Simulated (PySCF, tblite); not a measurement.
# C4H16GeN2Si: geometry, infrared bands and NMR shifts

What infrared bands and NMR shifts should C4H16GeN2Si (`CCN([SiH3])[N]([GeH3])CC`) show?

Computed with tblite 0.8.0 and PySCF 2.14.0, with density-fitted response routines of our own, on a single molecule in the gas phase. Atoms count from 0, in the outputs and in this text.

**1. The starting structure**

24 atoms, charge 0, multiplicity 1; geometry from: force field or distance geometry start.

Bonds of the start (Å): C0–C1 1.51, C1–N2 1.44, N2–Si3 1.76, N2–N4 1.38, N4–Ge5 1.87, N4–C6 1.45, C6–C7 1.50, C0–H8 1.10, C0–H9 1.13, C0–H10 1.11, C1–H11 1.12, C1–H12 1.14, Si3–H13 1.48, Si3–H14 1.49, Si3–H15 1.47, Ge5–H16 1.52, Ge5–H17 1.54, Ge5–H18 1.57, C6–H19 1.12, C6–H20 1.11, C7–H21 1.10, C7–H22 1.10, C7–H23 1.10.

**2. Geometry optimisation with GFN2-xTB**

What the job is given:

```
{"job": {"kind": "relax", "xc": "GFN2-xTB", "basis": "xTB"}, "charge": 0, "multiplicity": 1}
C     -2.360100     0.375400    -1.033400
C     -1.299800     1.209500    -0.350500
N     -0.304600     0.446300     0.362500
Si    -1.043900    -0.533100     1.627100
N      0.621300    -0.215400    -0.415700
Ge     0.540800    -2.074300    -0.254300
C      1.991100     0.110800    -0.076300
C      2.328800     1.566300    -0.207600
H     -2.053200    -0.662600    -1.241000
H     -3.338500     0.424700    -0.477900
H     -2.580300     0.854300    -2.014500
H     -0.862900     1.851400    -1.151800
H     -1.849800     1.919800     0.350100
H     -0.112000    -0.819900     2.740700
H     -2.235600     0.127100     2.225700
H     -1.518300    -1.786300     1.027400
H     -0.499200    -2.727800    -1.148500
H      0.403300    -2.446600     1.238000
H      1.935300    -2.639200    -0.701300
H      2.659000    -0.457200    -0.766800
H      2.196000    -0.270200     0.948700
H      1.466200     2.236600    -0.058200
H      2.816600     1.745100    -1.179600
H      3.088000     1.785000     0.564800
```

Run with:

```console
$ OMP_NUM_THREADS=1 python probes_run.py task.json out
```

One launch serves the whole session: the jobs run in the order shown.

Standard output:

```text
step      E/eV     max force
  0    -712.22738    2.823
  1    -712.54443    1.206
  2    -712.67267    0.865
  3    -712.76733    0.698
  4    -712.86591    0.808
  5    -712.95771    0.800
  6    -713.02984    0.578
  7    -713.09243    0.478
  8    -713.14428    0.489
  9    -713.18948    0.628
 10    -713.23215    0.528
 11    -713.27254    0.386
 12    -713.31775    0.477
 13    -713.36774    0.617
 14    -713.41406    0.681
 15    -713.45083    0.493
 16    -713.48065    0.317
 17    -713.50423    0.391
 18    -713.53006    0.446
 19    -713.55697    0.388
 20    -713.58160    0.326
 21    -713.60935    0.364
 22    -713.63848    0.437
 23    -713.66422    0.457
 24    -713.68345    0.327
 25    -713.69463    0.262
 26    -713.70341    0.214
 27    -713.71242    0.204
 28    -713.71952    0.210
 29    -713.72528    0.188
 30    -713.73075    0.184
 31    -713.73656    0.233
 32    -713.74242    0.148
 33    -713.74755    0.111
 34    -713.75014    0.115
 35    -713.75302    0.131
 36    -713.75519    0.094
 37    -713.75703    0.107
 38    -713.75852    0.106
 39    -713.76014    0.091
 40    -713.76201    0.090
 41    -713.76389    0.083
 42    -713.76533    0.075
 43    -713.76636    0.064
 44    -713.76728    0.069
 45    -713.76830    0.087
 46    -713.76942    0.092
 47    -713.77050    0.071
 48    -713.77142    0.060
 49    -713.77219    0.052
 50    -713.77285    0.051
 51    -713.77347    0.056
 52    -713.77407    0.057
 53    -713.77461    0.060
 54    -713.77504    0.054
 55    -713.77539    0.048
 56    -713.77571    0.040
 57    -713.77605    0.043
 58    -713.77643    0.048
 59    -713.77682    0.047
 60    -713.77718    0.038
 61    -713.77748    0.041
 62    -713.77774    0.042
 63    -713.77795    0.036
 64    -713.77817    0.034
 65    -713.77843    0.043
 66    -713.77877    0.056
 67    -713.77914    0.058
 68    -713.77948    0.042
 69    -713.77975    0.041
 70    -713.77998    0.036
 71    -713.78020    0.035
 72    -713.78043    0.039
 73    -713.78065    0.030
 74    -713.78089    0.032
 75    -713.78117    0.036
 76    -713.78148    0.040
 77    -713.78180    0.041
 78    -713.78213    0.033
 79    -713.78246    0.041
 80    -713.78279    0.040
 81    -713.78310    0.044
 82    -713.78335    0.039
 83    -713.78354    0.023
 84    -713.78367    0.022
 85    -713.78379    0.025
 86    -713.78395    0.034
 87    -713.78414    0.032
 88    -713.78432    0.026
 89    -713.78445    0.026
 90    -713.78455    0.025
 91    -713.78467    0.025
 92    -713.78481    0.033
 93    -713.78496    0.031
 94    -713.78507    0.023
 95    -713.78516    0.024
 96    -713.78526    0.022
 97    -713.78537    0.023
 98    -713.78546    0.023
 99    -713.78553    0.022
100    -713.78560    0.019
101    -713.78570    0.031
102    -713.78584    0.036
103    -713.78599    0.026
104    -713.78612    0.028
105    -713.78625    0.027
106    -713.78639    0.031
107    -713.78657    0.033
108    -713.78675    0.027
109    -713.78691    0.031
110    -713.78708    0.031
111    -713.78730    0.048
112    -713.78755    0.046
113    -713.78776    0.026
114    -713.78788    0.035
115    -713.78801    0.022
116    -713.78815    0.024
117    -713.78832    0.021
118    -713.78841    0.021
119    -713.78847    0.017
120    -713.78853    0.015
121    -713.78864    0.026
122    -713.78879    0.032
123    -713.78895    0.027
124    -713.78908    0.025
125    -713.78920    0.027
126    -713.78937    0.028
127    -713.78960    0.033
128    -713.78983    0.028
129    -713.79000    0.025
130    -713.79016    0.026
131    -713.79036    0.042
132    -713.79058    0.042
133    -713.79073    0.028
134    -713.79079    0.033
135    -713.79087    0.017
136    -713.79092    0.014
137    -713.79101    0.016
138    -713.79106    0.014
139    -713.79108    0.009
```

The steps of the relaxation: (not every step is listed)

```tsv
step	energy from step 0 (eV)	largest force (eV/Å)
0	0.0000	2.8234
1	-0.3170	1.2059
2	-0.4453	0.8652
3	-0.5399	0.6977
4	-0.6385	0.8077
5	-0.7303	0.7998
6	-0.8025	0.5781
7	-0.8650	0.4784
8	-0.9169	0.4892
20	-1.3542	0.3265
32	-1.5150	0.1475
44	-1.5399	0.0695
56	-1.5483	0.0396
68	-1.5521	0.0424
80	-1.5554	0.0404
92	-1.5574	0.0329
104	-1.5587	0.0280
116	-1.5608	0.0239
128	-1.5625	0.0277
134	-1.5634	0.0328
135	-1.5635	0.0166
136	-1.5635	0.0144
137	-1.5636	0.0161
138	-1.5637	0.0142
139	-1.5637	0.0091
```

Distances of close pairs at the start and the end, largest changes first:

```tsv
bond	before (Å)	after (Å)	change (Å)
Ge5–H18	1.570	1.499	-0.071
C1–H12	1.139	1.092	-0.047
N2–Si3	1.762	1.718	-0.045
N2–N4	1.379	1.417	+0.039
C0–H9	1.126	1.088	-0.038
N4–Ge5	1.868	1.831	-0.036
Ge5–H17	1.544	1.511	-0.033
Si3–H14	1.488	1.461	-0.027
```

The next job starts from the end point, and lists it.

**3. Vibrational analysis with GFN2-xTB**

What the job is given:

```
{"job": {"kind": "ir", "xc": "GFN2-xTB", "basis": "xTB"}, "charge": 0, "multiplicity": 1}
C     -2.163148     0.292663    -1.360796
C     -1.220649     1.080538    -0.455313
N     -0.462829     0.252978     0.457135
Si    -1.101914    -0.302854     1.951321
N      0.630070    -0.406898    -0.158813
Ge     0.564832    -2.202167    -0.514606
C      1.907659     0.119745     0.296692
C      2.144726     1.554300    -0.159786
H     -1.592579    -0.385454    -1.993613
H     -2.859469    -0.288612    -0.760343
H     -2.725232     0.971823    -1.997495
H     -0.518902     1.645778    -1.075339
H     -1.797515     1.782605     0.151191
H      0.053699    -0.655842     2.780299
H     -1.843177     0.842202     2.474865
H     -1.981476    -1.484622     1.860509
H     -0.810147    -2.528407    -0.996309
H      0.903832    -3.116351     0.639643
H      1.580035    -2.417207    -1.596260
H      2.686020    -0.528899    -0.119667
H      1.977023     0.077388     1.392379
H      1.405614     2.216485     0.283527
H      2.077499     1.619983    -1.243397
H      3.134295     1.880589     0.151731
```

Standard output:

```text
mode    cm-1     km/mol
  1      54.9      0.06
  2      56.6      0.03
  3      73.9      0.16
  4     106.4      0.10
  5     109.5      0.79
  6     122.1      1.41
  7     154.9      1.14
  8     189.9      0.56
  9     229.2      0.11
 10     248.9      1.70
 11     261.3      0.73
 12     300.1      5.26
 13     348.9      1.66
 14     353.4      2.57
 15     469.7     16.84
 16     515.7     83.69
 17     546.7     22.28
 18     568.7     98.00
 19     579.5     87.21
 20     615.1     82.60
 21     726.8     45.46
 22     743.8     84.77
 23     761.3    452.30
 24     806.7    198.00
 25     813.5     32.21
 26     816.3     22.86
 27     830.4    358.37
 28     841.3    191.70
 29     851.4     51.70
 30     949.7      9.96
 31     986.7      4.30
 32    1031.8     33.28
 33    1075.9      7.57
 34    1083.0      7.84
 35    1115.7     49.64
 36    1151.4     21.40
 37    1156.4     20.85
 38    1208.2     37.98
 39    1276.8      1.72
 40    1300.4     10.87
 41    1334.1     10.64
 42    1339.5     15.85
 43    1392.4      7.21
 44    1397.7      7.64
 45    1456.6      1.07
 46    1457.9      0.62
 47    1488.1      3.27
 48    1492.1      2.41
 49    1495.4      3.15
 50    1504.9      2.52
 51    1887.9    259.36
 52    1995.1    381.20
 53    2067.3    397.44
 54    2133.0    388.25
 55    2230.2    265.40
 56    2270.2    343.07
 57    2870.3     73.16
 58    2921.3     47.96
 59    2949.2     34.40
 60    2959.9     42.18
 61    3015.0     41.75
 62    3030.9     42.19
 63    3031.5     16.48
 64    3031.9     50.24
 65    3033.3     39.95
 66    3044.9     23.44
```

The strongest bands and the atoms that carry them (share of the mass-weighted mode):

```tsv
cm⁻¹	km/mol	atoms
761	452.3	H18 38 %, H16 35 %, H17 14 %
830	358.4	H13 21 %, H15 19 %, H18 11 %
1888	259.4	H17 88 %
1995	381.2	H18 72 %, H16 17 %
2067	397.4	H16 76 %, H18 21 %
2133	388.2	H15 94 %
2230	265.4	H13 95 %
2270	343.1	H14 96 %
```

**4. Shielding tensors: PBE0/pcSseg-1**

Settings changed since step 3:

```diff
@@ -1,2 +1,2 @@
-{"job": {"kind": "ir", "xc": "GFN2-xTB", "basis": "xTB"}, "charge": 0, "multiplicity": 1}
+{"job": {"kind": "nmr", "xc": "PBE0", "basis": "pcSseg-1"}, "charge": 0, "multiplicity": 1}
 C     -2.163148     0.292663    -1.360796
```

Method: GIAO PBE0/pcSseg-1 NMR shielding, non-relativistic, gas phase.

Standard output:

```text
coarse grid: 84344 points
cycle   1  E = -2636.9559589742  dE = -3.864e-02  |g| = 9.232e-01  |ddm| = 4.353e+00
cycle   2  E = -2636.9236066068  dE =  3.235e-02  |g| = 9.569e-01  |ddm| = 1.126e+00
cycle   3  E = -2637.0318821174  dE = -1.083e-01  |g| = 1.477e-01  |ddm| = 7.580e-01
cycle   4  E = -2637.0354671709  dE = -3.585e-03  |g| = 7.163e-02  |ddm| = 1.991e-01
cycle   5  E = -2637.0365405538  dE = -1.073e-03  |g| = 7.597e-03  |ddm| = 7.694e-02
cycle   6  E = -2637.0365519086  dE = -1.135e-05  |g| = 2.818e-03  |ddm| = 9.580e-03
cycle   7  E = -2637.0365534848  dE = -1.576e-06  |g| = 8.628e-04  |ddm| = 2.832e-03
final grid: 177736 points
cycle   8  E = -2637.0366538220  dE =  1.582e-09  |g| = 1.353e-03  |ddm| = 3.160e-03
cycle   9  E = -2637.0366532608  dE =  5.612e-07  |g| = 2.173e-03  |ddm| = 2.514e-03
cycle  10  E = -2637.0366541799  dE = -9.191e-07  |g| = 7.880e-05  |ddm| = 1.596e-03
cycle  11  E = -2637.0366541814  dE = -1.481e-09  |g| = 2.633e-05  |ddm| = 1.185e-04
cycle  12  E = -2637.0366541815  dE = -1.291e-10  |g| = 7.551e-06  |ddm| = 2.760e-05
converged SCF energy = -2637.0366541815

GIAO shielding tensors (ppm)
atom      isotropic    diamagn.    paramagn.     s11        s22        s33       span
  0 C      169.267     249.454     -80.188    153.200    172.865    181.735     28.535
  1 C      130.308     244.271    -113.963    105.782    115.783    169.360     63.578
  2 N      187.225     327.201    -139.976    136.977    164.598    260.101    123.125
  3 Si     415.060     883.007    -467.946    371.079    392.556    481.546    110.467
  4 N      184.747     327.036    -142.289    140.283    152.666    261.292    121.009
  5 Ge    1451.273    2758.117   -1306.844   1308.458   1381.727   1663.634    355.175
  6 C      133.913     245.248    -111.335    110.826    121.984    168.928     58.102
  7 C      169.190     247.830     -78.640    149.053    172.992    185.526     36.473
  8 H       29.984      32.339      -2.355     25.385     31.094     33.471      8.086
  9 H       30.805      31.296      -0.491     27.067     29.516     35.832      8.766
 10 H       30.876      28.990       1.886     26.415     27.538     38.675     12.259
 11 H       28.781      32.778      -3.997     22.464     30.987     32.893     10.429
 12 H       28.722      32.182      -3.460     23.583     28.020     34.561     10.978
 13 H       26.812      31.808      -4.996     23.114     25.918     31.403      8.289
 14 H       27.221      31.150      -3.929     23.487     25.181     32.996      9.509
 15 H       26.755      31.139      -4.384     22.890     25.060     32.314      9.424
 16 H       27.178      31.274      -4.097     20.064     24.573     36.896     16.832
 17 H       26.834      30.287      -3.453     19.932     22.441     38.130     18.197
 18 H       27.282      30.456      -3.173     20.185     22.964     38.698     18.513
 19 H       29.139      31.774      -2.635     22.626     29.929     34.861     12.235
 20 H       28.466      32.095      -3.629     23.027     29.380     32.990      9.962
 21 H       30.064      31.822      -1.759     25.651     30.695     33.846      8.195
 22 H       30.723      30.824      -0.101     26.855     29.164     36.149      9.294
 23 H       30.823      28.235       2.588     26.148     27.616     38.704     12.556
```

It took 71 s on 1 thread of Arm Neoverse V1, shared host; peak memory 1.1 GiB.

The references, computed at this level on geometries of the same kind, shield at (ppm): 1H TMS 31.72, 13C TMS 186.9, 29Si TMS 349.2, 15N NH3 267.7, 73Ge GeMe4 1331. Their shielding less the atom's gives the shift. The references are single molecules in the gas phase, so shifts against H2O, NH3, PH3, H3PO4 or CFCl3 are not on the usual liquid scales and can be off by tens of ppm. Atoms listed in one row are averaged.

```tsv
atoms	environment	σ (ppm)	δ (ppm)
C1	sp3 CH2 bonded to N	130.3	56.6
C6	sp3 CH2 bonded to N	133.9	53.0
C7	methyl carbon	169.2	17.7
C0	methyl carbon	169.3	17.7
H13, H14, H15	hydrogen on a silicon bonded to N	26.93	4.79
H16, H17, H18	hydrogen on a germanium bonded to N	27.10	4.62
H11, H12	hydrogen on an sp3 CH2 bonded to N	28.75	2.97
H19, H20	hydrogen on an sp3 CH2 bonded to N	28.80	2.91
H21, H22, H23	hydrogen on a methyl carbon	30.54	1.18
H8, H9, H10	hydrogen on a methyl carbon	30.55	1.16
N4	nitrogen bonded to C, Ge, N	184.7	83.0
N2	nitrogen bonded to C, N, Si	187.2	80.5
Si3	silicon bonded to N, 3 H	415.1	-65.9
Ge5	germanium bonded to N, 3 H	1451	-120
```

The run also stored atomic charges by several schemes (e):

```tsv
atoms	Mulliken	IAO	Hirshfeld	ESP fit
C0	-0.29	-0.43	-0.13	-0.29
C1	0.00	-0.13	-0.03	0.16
N2	-0.59	-0.43	-0.13	-0.23
Si3	0.61	0.71	0.33	0.45
N4	-0.67	-0.39	-0.12	-0.22
Ge5	0.42	0.59	0.34	0.26
C6	-0.01	-0.13	-0.03	0.05
C7	-0.27	-0.42	-0.13	-0.26
```

Mayer bond orders: C0–C1 1.06, C1–N2 0.92, N2–Si3 0.94, N2–N4 0.93, N4–Ge5 0.80, N4–C6 0.92, C6–C7 1.06.

**5. What came out**

```
                                                              quantity                                   value
                             strongest single infrared mode (GFN2-xTB)                    761 cm⁻¹, 452 km/mol
                                          zero-point energy (GFN2-xTB)                          117.6 kcal/mol
                                13C shifts against TMS (PBE0/pcSseg-1)              56.6, 53.0, 17.7, 17.7 ppm
1H shifts against TMS (PBE0/pcSseg-1, means over atoms taken as alike)  4.79, 4.62, 2.97, 2.91, 1.18, 1.16 ppm
                                15N shifts against NH3 (PBE0/pcSseg-1)                          83.0, 80.5 ppm
                               29Si shifts against TMS (PBE0/pcSseg-1)                               -65.9 ppm
                             73Ge shifts against GeMe4 (PBE0/pcSseg-1)                                -120 ppm
```

In words: The optimisation took 139 steps and gained 1.564 eV; among the close pairs (by a distance rule), Ge5–H18 changed most, from 1.570 to 1.499 Å. No mode is imaginary among the 66: a minimum at this level. The strongest single mode, at 761 cm⁻¹, moves mainly H18 and H16. Unscaled tight-binding wavenumbers are off by several per cent, some by more. Its intensities can rank the bands wrongly. At PBE0/pcSseg-1: Shielding is most anisotropic at Ge5 (span 355 ppm, paramagnetic term -1307 ppm). Spin-orbit coupling is left out, which matters for shieldings and couplings at and beside the heavy atoms.
